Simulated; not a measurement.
# AlSi23HO48 defect cell: relaxing the atoms and phonons, part 2 of 2

Aim: for AlSi23HO48 defect cell, 2 runs in a chain (relaxing the atoms and phonons).

DFT PBE, scalar-relativistic, plane waves, PAW.

## (3) Phonons

It takes the final geometry of step 2.

input.yaml reads:

```yaml
crystal:
  lattice:
    - [9.8316, 0.0, 0.0]
    - [-4.9158, 8.51441536, 0.0]
    - [0.0, 0.0, 10.8182]
  atoms:
    - { symbol: H, position: [0.0574987319, 0.0028667735, 0.2580540268] }
    - { symbol: O, position: [0.112602848, 0.9432775526, 0.2733984665] }
    - { symbol: Si, position: [-0.0106702512, 0.7644718479, 0.335727259] }
    - { symbol: Al, position: [0.2790696717, 0.0027194155, 0.1578762376] }
    - { symbol: O, position: [0.8528150886, 0.7898769755, 0.3934013221] }
    - { symbol: O, position: [0.0725780004, 0.2074627154, 0.4474236066] }
    - { symbol: O, position: [0.3666211869, 0.3002069379, 0.391543574] }
    - { symbol: O, position: [0.2119795217, 0.0748022373, 0.5605027769] }
    - { symbol: O, position: [0.4445879092, 0.1418082425, 0.2304544887] }
    - { symbol: Si, position: [0.2398154403, 0.2394458607, 0.5033922338] }
    - { symbol: O, position: [0.2048197792, 0.0653244664, 0.0413962906] }
    - { symbol: O, position: [0.9381308857, 0.1184415788, 0.2324278833] }
    - { symbol: O, position: [0.0773309634, 0.7212014472, 0.440089889] }
    - { symbol: Si, position: [0.5049702252, 0.2714425407, 0.3363962166] }
    - { symbol: Si, position: [0.0004241245, 0.2614302437, 0.3350644487] }
    - { symbol: O, position: [0.93275496, 0.6408426351, 0.2231821031] }
    - { symbol: O, position: [0.2818527329, 0.8347478338, 0.1224850185] }
    - { symbol: O, position: [0.7968850916, 0.8593090606, 0.1086808536] }
    - { symbol: O, position: [0.2961015265, 0.3551391521, 0.1124636096] }
    - { symbol: Si, position: [0.2384481692, 0.7405272142, 0.499346605] }
    - { symbol: O, position: [0.3665979191, 0.8007716596, 0.3887472266] }
    - { symbol: O, position: [0.5715323576, 0.215379291, 0.4525123239] }
    - { symbol: Si, position: [0.2367255295, 0.2329318468, -0.0047312735] }
    - { symbol: Si, position: [0.7691093564, -0.0053221411, 0.1682092309] }
    - { symbol: Si, position: [0.2723780745, 0.0039889158, 0.6699863396] }
    - { symbol: Si, position: [0.7231346133, 0.7277357594, 0.5050700768] }
    - { symbol: O, position: [0.3000249183, 0.8678369673, 0.6107223422] }
    - { symbol: O, position: [0.1302680862, 0.4238446777, 0.2717252868] }
    - { symbol: O, position: [0.7877878742, 0.8609112495, 0.6124759497] }
    - { symbol: O, position: [0.2988432123, 0.3705261374, 0.6119550771] }
    - { symbol: O, position: [0.6434669918, 0.4392978687, 0.2822708717] }
    - { symbol: Si, position: [0.2641879293, 0.4916118847, 0.1634738619] }
    - { symbol: O, position: [0.6378743314, 0.9247984514, 0.2764962448] }
    - { symbol: O, position: [0.074367449, 0.2148671562, 0.9404381023] }
    - { symbol: O, position: [0.8582311785, 0.2839078005, 0.3864005456] }
    - { symbol: Si, position: [0.2295184657, 0.7226191487, 0.0037896941] }
    - { symbol: Si, position: [0.7670040604, 0.5002185591, 0.1681202895] }
    - { symbol: Si, position: [0.7337668301, 0.7294843447, -0.0022569617] }
    - { symbol: O, position: [0.0671201774, 0.697485878, 0.941790324] }
    - { symbol: O, position: [0.1411136861, 0.9332933313, 0.7786973308] }
    - { symbol: O, position: [0.559396302, 0.6981986885, 0.4454266491] }
    - { symbol: O, position: [0.7012496324, 0.5653889071, 0.5613907795] }
    - { symbol: O, position: [0.437610889, 0.1384383221, 0.727511411] }
    - { symbol: O, position: [0.7040262285, 0.5648368421, 0.0563419394] }
    - { symbol: Si, position: [0.7650074318, 0.0009580006, 0.6700323994] }
    - { symbol: O, position: [0.8646768896, 0.7917132873, 0.8887869636] }
    - { symbol: Si, position: [0.4963452706, 0.7622194205, 0.3322538552] }
    - { symbol: O, position: [0.702499421, 0.0690419912, 0.5603649038] }
    - { symbol: O, position: [0.9317099557, 0.1377731631, 0.7237825726] }
    - { symbol: O, position: [0.3720938264, 0.3059925027, 0.8877579641] }
    - { symbol: O, position: [0.7156835911, 0.0736880739, 0.0616054898] }
    - { symbol: O, position: [0.2054334909, 0.5726961814, 0.552915395] }
    - { symbol: O, position: [0.4256308738, 0.6308135175, 0.2237077582] }
    - { symbol: O, position: [0.9387282749, 0.6430522999, 0.7187883939] }
    - { symbol: O, position: [0.2025003184, 0.5519796924, 0.0478605924] }
    - { symbol: Si, position: [0.7350860631, 0.2344467554, 0.5017114415] }
    - { symbol: O, position: [0.568787916, 0.2045731368, 0.9498516844] }
    - { symbol: Si, position: [0.0046263427, 0.7669757963, 0.8336763672] }
    - { symbol: Si, position: [0.2663207073, 0.5058076215, 0.665461987] }
    - { symbol: Si, position: [0.7735330019, 0.501401643, 0.667497706] }
    - { symbol: O, position: [0.7996046225, 0.3657135174, 0.1133159281] }
    - { symbol: O, position: [0.3638486899, 0.7957641963, 0.8954884168] }
    - { symbol: Si, position: [0.5057181601, 0.2693369468, 0.8371611967] }
    - { symbol: Si, position: [0.7363407667, 0.2352638865, 0.0033003651] }
    - { symbol: Si, position: [0.0006117464, 0.2712819625, 0.8319657812] }
    - { symbol: O, position: [0.5693494898, 0.7032082762, 0.9421620427] }
    - { symbol: O, position: [0.8090175144, 0.3709772166, 0.6070460214] }
    - { symbol: O, position: [0.1319868492, 0.4365330035, 0.7717916414] }
    - { symbol: O, position: [0.861945376, 0.2957324933, 0.8901634462] }
    - { symbol: O, position: [0.6490224017, 0.4305846011, 0.7808595857] }
    - { symbol: O, position: [0.6374148937, 0.9351905022, 0.7818380719] }
    - { symbol: O, position: [0.430255002, 0.6430916596, 0.7228008287] }
    - { symbol: Si, position: [0.4993448133, 0.7688800363, 0.8360091578] }
scf:
  occupations: { method: fixed }
output:
  stress: false
  eigenvalues: true
kpoints:
  mp_grid: { grid: [1, 1, 1] }
hamiltonian:
  xc: pbe
phonons:
  supercell: [1, 1, 1]
  displaced_sites: [0, 1]
  amplitude: 0.01
```

The run is started by

```sh
$ dft run input.yaml --threads 8 --pin off --max-ram 16384MiB --backend cpu --events-out ev --progress --plain --runs-dir out
```

Output:

```text
Warning: RAYON_NUM_THREADS=8 ignored (pool sized by the plan → 8); use --threads N
Engine: dft, x86_64-unknown-linux-gnu
Pseudopotentials: kind: paw
Pseudopotential: H, paw, valence charge 1, recommended cutoff 420 eV (normal), H.paw
Pseudopotential: O, paw, valence charge 6, recommended cutoff 420 eV (normal), O.paw
Pseudopotential: Si, paw, valence charge 4, recommended cutoff 420 eV (normal), Si.paw
Pseudopotential: Al, paw, valence charge 3, recommended cutoff 420 eV (normal), Al.paw
Functional definition: PBE
  parameter kappa = 0.804
  parameter beta = 0.06672455060314922
  exchange = pbe_x(kappa = kappa, mu = beta*pi^2/3)
  correlation = pbe_c(beta = beta)
Crystal: 73 atoms, lattice volume = 905.595 Å³
Basis set: ecut = 420 eV, 17821 PW (Γ), exchange–correlation on 144×144×150 points (8 copies of the dense FFT grid, shifted against one another)
Bands: 265, of which v1, the nominal top of the filled ones, is band 192 counted from 1 (191 counted from 0)
Symmetry: 1 space group operations
k-points: 1
Non-local potential: H, projectors of the file, l = 0: 2, l = 1: 1
Non-local potential: O, projectors of the file, l = 0: 2, l = 1: 2, l = 2: 1
Non-local potential: Si, projectors of the file, l = 0: 2, l = 1: 2, l = 2: 2
Non-local potential: Al, projectors of the file, l = 0: 2, l = 1: 2, l = 2: 1
PAW form: soft (Blöchl's): semilocal exchange-correlation on the pseudo side does not see the compensation charge
PAW one-centre angular grid: H, 110 points (default); XC on 64 Gauss nodes
PAW one-centre angular grid: O, 110 points (default); XC on 64 Gauss nodes
PAW one-centre angular grid: Si, 110 points (default); XC on 64 Gauss nodes
PAW one-centre angular grid: Al, 110 points (default); XC on 64 Gauss nodes
Initial density: superposition of atomic densities (neutral atoms: chi_scale 0, normalization atom), corrected by the library's trained network
Initial wavefunctions: pseudopotential atomic-orbital guess
Functional: x = pbe(κ = 0.804, μ = 0.2195149727645171), c = pbe(β = 0.06672455060314922)
SCF iter   1: F=—  HF=-42494.807724 eV  |F-HF|=—  |Δ(HF+E_count)|=         —  Δρ=1.34e-3  dr2=1.14e-2  ethr=1.77e-3  ⟨swp⟩=5.0  Hψ=1053  notcnv=0  defer=70
preconditioner: auto → Resta (q_TF=auto, 2.365 Å⁻¹)  ε∞=3.1  [insulator: Δε(μ)=5.515 eV  Ē_g=16.796 eV  n_scr=212 (ndim 8)  ℏωp=24.2 eV  f_vac=0.098  ε∞_Penn≈3.1]
SCF iter   2: F=—  HF=-42494.819339 eV  |F-HF|=—  |Δ(HF+E_count)|=   1.16e-2  Δρ=6.63e-4  dr2=2.56e-3  ethr=2.96e-6  ⟨swp⟩=2.0  Hψ=451  notcnv=0  defer=71
SCF iter   3: F=—  HF=-42494.823127 eV  |F-HF|=—  |Δ(HF+E_count)|=   3.79e-3  Δρ=2.37e-4  dr2=5.54e-4  ethr=6.67e-7  ⟨swp⟩=2.0  Hψ=392  notcnv=0  defer=71
SCF iter   4: F=—  HF=-42494.823370 eV  |F-HF|=—  |Δ(HF+E_count)|=   2.43e-4  Δρ=6.97e-5  dr2=4.30e-5  ethr=1.44e-7  ⟨swp⟩=2.0  Hψ=392  notcnv=0  defer=71
SCF iter   5: F=—  HF=-42494.823521 eV  |F-HF|=—  |Δ(HF+E_count)|=   1.51e-4  Δρ=3.05e-5  dr2=7.31e-6  ethr=1.12e-8  ⟨swp⟩=2.0  Hψ=390  notcnv=0  defer=67
SCF iter   6: F=—  HF=-42494.822888 eV  |F-HF|=—  |Δ(HF+E_count)|=   6.34e-4  Δρ=1.57e-5  dr2=1.57e-6  ethr=1.90e-9  ⟨swp⟩=2.0  Hψ=390  notcnv=0  defer=67
SCF iter   7: F=—  HF=-42494.822888 eV  |F-HF|=—  |Δ(HF+E_count)|=   4.58e-9  Δρ=3.69e-6  dr2=8.90e-8  ethr=4.08e-10  ⟨swp⟩=2.0  Hψ=390  notcnv=0  defer=67
SCF iter   8: F=—  HF=-42494.822888 eV  |F-HF|=—  |Δ(HF+E_count)|=   1.29e-7  Δρ=2.12e-6  dr2=2.84e-8  ethr=2.32e-11  ⟨swp⟩=2.0  Hψ=390  notcnv=0  defer=67
SCF iter   9: F=—  HF=-42494.822888 eV  |F-HF|=—  |Δ(HF+E_count)|=   1.88e-9  Δρ=3.88e-7  dr2=1.16e-9  ethr=7.39e-12  ⟨swp⟩=2.0  Hψ=390  notcnv=0  defer=67
SCF iter  10: F=-42494.822888 eV  HF=-42494.822888 eV  |F-HF|=5.82e-11  |Δ(HF+E_count)|=   1.22e-9  Δρ=1.74e-7  dr2=2.13e-10  ethr=1.00e-12  ⟨swp⟩=16.0  Hψ=1821  notcnv=0
SCF 1 converged in 10 iterations: F = -42494.822888 eV  dr2 = 2.13e-10
[... 13 lines left out ...]
SCF 2 converged in 9 iterations: F = -42494.821433 eV  dr2 = 1.50e-11
[... 8 lines left out ...]
SCF 3 converged in 6 iterations: F = -42494.821489 eV  dr2 = 1.04e-11
[... 10 lines left out ...]
SCF 4 converged in 8 iterations: F = -42494.822205 eV  dr2 = 9.04e-11
[... 7 lines left out ...]
SCF 5 converged in 5 iterations: F = -42494.822217 eV  dr2 = 5.43e-11
[... 10 lines left out ...]
SCF 6 converged in 8 iterations: F = -42494.822747 eV  dr2 = 5.65e-11
[... 7 lines left out ...]
SCF 7 converged in 5 iterations: F = -42494.822728 eV  dr2 = 5.31e-11
[... 2 lines left out ...]
eigensolver tolerance schedule calibrated: the retry pair's looser diagonalisation under-reported the residual by θ = 0.51 (0.12/decade); ethr = c·dr2/N_el runs at the constant in force after the calibration composes with the one it found (an armed cap, an earlier calibration), c = 7.3e-2
[... 9 lines left out ...]
SCF 8 converged in 9 iterations: F = -42494.820912 eV  dr2 = 1.51e-11
[... 7 lines left out ...]
SCF 9 converged in 5 iterations: F = -42494.820870 eV  dr2 = 9.41e-11
[... 2 lines left out ...]
eigensolver tolerance schedule calibrated: the retry pair's looser diagonalisation under-reported the residual by θ = 0.66 (0.14/decade); ethr = c·dr2/N_el runs at the constant in force after the calibration composes with the one it found (an armed cap, an earlier calibration), c = 4.8e-2
[... 7 lines left out ...]
SCF 10 converged in 8 iterations: F = -42494.821275 eV  dr2 = 9.53e-11
[... 7 lines left out ...]
SCF 11 converged in 6 iterations: F = -42494.821227 eV  dr2 = 1.29e-11
[... 2 lines left out ...]
eigensolver tolerance schedule calibrated: the retry pair's looser diagonalisation under-reported the residual by θ = 0.62 (0.13/decade); ethr = c·dr2/N_el runs at the constant in force after the calibration composes with the one it found (an armed cap, an earlier calibration), c = 6.1e-2
[... 8 lines left out ...]
SCF 12 converged in 9 iterations: F = -42494.822209 eV  dr2 = 8.36e-12
[... 7 lines left out ...]
SCF 13 converged in 5 iterations: F = -42494.822221 eV  dr2 = 8.07e-11
SCF converged after 10 iterations
Free energy (F): -42494.822888 eV
Harris-Foulkes:  -42494.822888 eV  (|F-HF|=5.82e-11)
Internal energy: -42494.822888 eV  (E = F + TS)
E sigma→0 (E₀):  -42494.822888 eV
Fermi energy:    2.796094 eV
--- Per-component energies (eV) ---
  E_band       = -1595.520577
  E_kinetic    = 9642.110569
  E_local      = -23173.302322  (includes V_loc(G=0)·N_el)
  E_nonlocal   = 2869.679657
  E_hartree    = 8292.465436
  E_xc         = -4895.090545
  E_vxc        = -5683.015487  (∫ρ·V_xc dr)
  E_paw        = -19901.455691  (= ΣΔE_a)
  E_vpaw       = -1836.046991  (= ΣTr[D̂ρ^β])
  E_aug_tail   = 0.123006  (compensation charges beyond the density's cutoff)
  E_ewald      = -15329.353000
  E_smearing   = -0.000000  (= −TS)
  E_closure    = 0.000000  (closes the sum)
  Σ components = -42494.822888   (vs F -42494.822888, Δ=0.00e0)
--- Forces (eV/Å), atoms counted from 1 ---
  atom   1  H     -0.00028723    -0.00063060     0.00068699
  atom   2  O     -0.00009177     0.00085296    -0.00050748
  atom   3  Si    -0.00037131     0.00070260    -0.00217168
  atom   4  Al     0.00103342    -0.00123592    -0.00093782
  atom   5  O      0.00068529     0.00052957    -0.00034922
  atom   6  O     -0.00014071    -0.00025133     0.00038095
  atom   7  O      0.00022117     0.00011286    -0.00049088
  atom   8  O     -0.00010203     0.00056559     0.00003949
  atom   9  O     -0.00054934     0.00047245     0.00007862
  atom  10  Si     0.00032328     0.00012277     0.00115376
  atom  11  O      0.00026863    -0.00098733     0.00157693
  atom  12  O      0.00003148     0.00097096     0.00014049
  atom  13  O      0.00140904    -0.00048751     0.00123223
  atom  14  Si     0.00056304     0.00074855    -0.00016191
  atom  15  Si    -0.00052818    -0.00059466    -0.00162286
  atom  16  O     -0.00136834    -0.00098625     0.00028175
  atom  17  O     -0.00031885    -0.00051504    -0.00108842
  atom  18  O      0.00033534     0.00046793     0.00058710
  atom  19  O      0.00031268    -0.00038315    -0.00034530
  atom  20  Si    -0.00118410     0.00042676    -0.00146599
  atom  21  O      0.00027866     0.00014689    -0.00000582
  atom  22  O      0.00008258    -0.00015199    -0.00024901
  atom  23  Si    -0.00069256     0.00094133    -0.00026567
  atom  24  Si    -0.00003594     0.00004534     0.00065579
  atom  25  Si    -0.00008421    -0.00020500     0.00020664
  atom  26  Si    -0.00013691     0.00004293    -0.00047894
  atom  27  O      0.00045034     0.00058306     0.00038324
  atom  28  O      0.00025590     0.00031277     0.00028784
  atom  29  O     -0.00008520    -0.00029686     0.00019303
  atom  30  O     -0.00005206    -0.00033606    -0.00007658
  atom  31  O      0.00001808    -0.00059683    -0.00002959
  atom  32  Si    -0.00041854    -0.00005903     0.00002952
  atom  33  O      0.00017608    -0.00105095    -0.00074140
  atom  34  O      0.00084682     0.00000738    -0.00018302
  atom  35  O     -0.00103312    -0.00071383     0.00093242
  atom  36  Si    -0.00008003     0.00059122     0.00083525
  atom  37  Si     0.00059611     0.00151522     0.00033003
  atom  38  Si    -0.00043155    -0.00042742     0.00000774
  atom  39  O     -0.00010182    -0.00038565    -0.00018322
  atom  40  O      0.00026513     0.00061780    -0.00032512
  atom  41  O      0.00004479    -0.00042149     0.00031541
  atom  42  O      0.00004214    -0.00074446     0.00007087
  atom  43  O     -0.00059963    -0.00062855    -0.00016070
  atom  44  O      0.00023245    -0.00016717     0.00009043
  atom  45  Si    -0.00013640     0.00017302    -0.00002694
  atom  46  O     -0.00006467    -0.00024506    -0.00022797
  atom  47  Si    -0.00040296     0.00100872     0.00038272
  atom  48  O     -0.00003886    -0.00052135    -0.00016882
  atom  49  O     -0.00027198     0.00006145    -0.00001627
  atom  50  O     -0.00053844    -0.00048597     0.00097248
  atom  51  O     -0.00025287     0.00097798    -0.00013645
  atom  52  O      0.00034334    -0.00089916    -0.00003258
  atom  53  O     -0.00035193    -0.00011539    -0.00038965
  atom  54  O      0.00054111     0.00047421    -0.00028093
  atom  55  O      0.00038870     0.00039077    -0.00000532
  atom  56  Si     0.00030740     0.00083431    -0.00095947
  atom  57  O     -0.00047582     0.00017210    -0.00026927
  atom  58  Si    -0.00019580    -0.00013523     0.00050835
  atom  59  Si     0.00016293     0.00005250    -0.00010844
  atom  60  Si    -0.00004522    -0.00051577    -0.00043188
  atom  61  O     -0.00014032    -0.00031749    -0.00028589
  atom  62  O      0.00061538     0.00009439     0.00029616
  atom  63  Si     0.00099294    -0.00021430     0.00038801
  atom  64  Si     0.00012181    -0.00070921     0.00073613
  atom  65  Si    -0.00036622    -0.00033244     0.00023973
  atom  66  O      0.00062652     0.00020753     0.00047008
  atom  67  O     -0.00026192     0.00056279     0.00049216
  atom  68  O      0.00009597     0.00014542     0.00006185
  atom  69  O      0.00018886     0.00034074    -0.00039091
  atom  70  O      0.00006678     0.00014963     0.00034853
  atom  71  O      0.00007795     0.00070143     0.00051017
  atom  72  O     -0.00021373     0.00005118    -0.00025973
  atom  73  Si    -0.00055279    -0.00042586    -0.00007341
  max |Σ_I F_I| component: 1.68e-6 eV/Å
--- Band table (eV) ---
[... 1 line left out ...]
--- Phonons: 12 displaced members + reference (amplitude 0.01 Å, Σ member SCF iterations 83) ---
  symmetry images taken by strict's conditions (phonons.symmetry_images: auto; settled by no image being taken that strict refuses)
  force constants formed among 2 of 73 sites (H 0, O 1); the other 71 at rest. The modes move the named sites alone.
  the frequencies, the zero-point energy and the sums are of the block with the acoustic sum rule laid on its rows. Row sums over every site: 2.5e-4 eV/Å² at the most
  transpose residual: 7.5e-3 eV/Å²
  largest component of a force at the reference: 8.5e-4 eV/Å on a named site, 2.2e-3 eV/Å on a site at rest
  frequencies among the named sites at Γ of the cell (cm⁻¹): 272.09 420.23 592.53 678.25 1162.81 3348.36
  unstable modes among the named sites: 0
  frequencies as built, with no sum rule (cm⁻¹): 272.08 420.23 592.50 678.25 1162.80 3348.36
  zero-point energy: 0.401353 eV/cell   skipped modes (ω ≤ 0): 0
  not written: the harmonic force-constant file, the file of eigenvectors (these modes' are written with the force constants), the density of states and the dispersion, which are of every site
```

Run time: 72 s. Hardware: 8 threads of Intel Xeon at 2.50GHz (Skylake/Cascade Lake), shared host; peak memory 1.2 GiB.

## (4) Results

What follows sums up all 2 parts.

```
step  energy (eV)  gap on the mesh (eV)     time
   2   -42494.823                  5.53  2.2 min
```

```
            quantity                                value
local modes (step 3)  272, 420, 593, 678, 1163, 3348 cm⁻¹
```

What this shows: The modes of step 3 move 2 of the 73 atoms alone, the rest held, so they are local, harmonic estimates and the soft ones are least sound.

The gaps are Kohn-Sham values of a semilocal functional, not quasiparticle or optical gaps. Such gaps usually fall short of the measured ones.
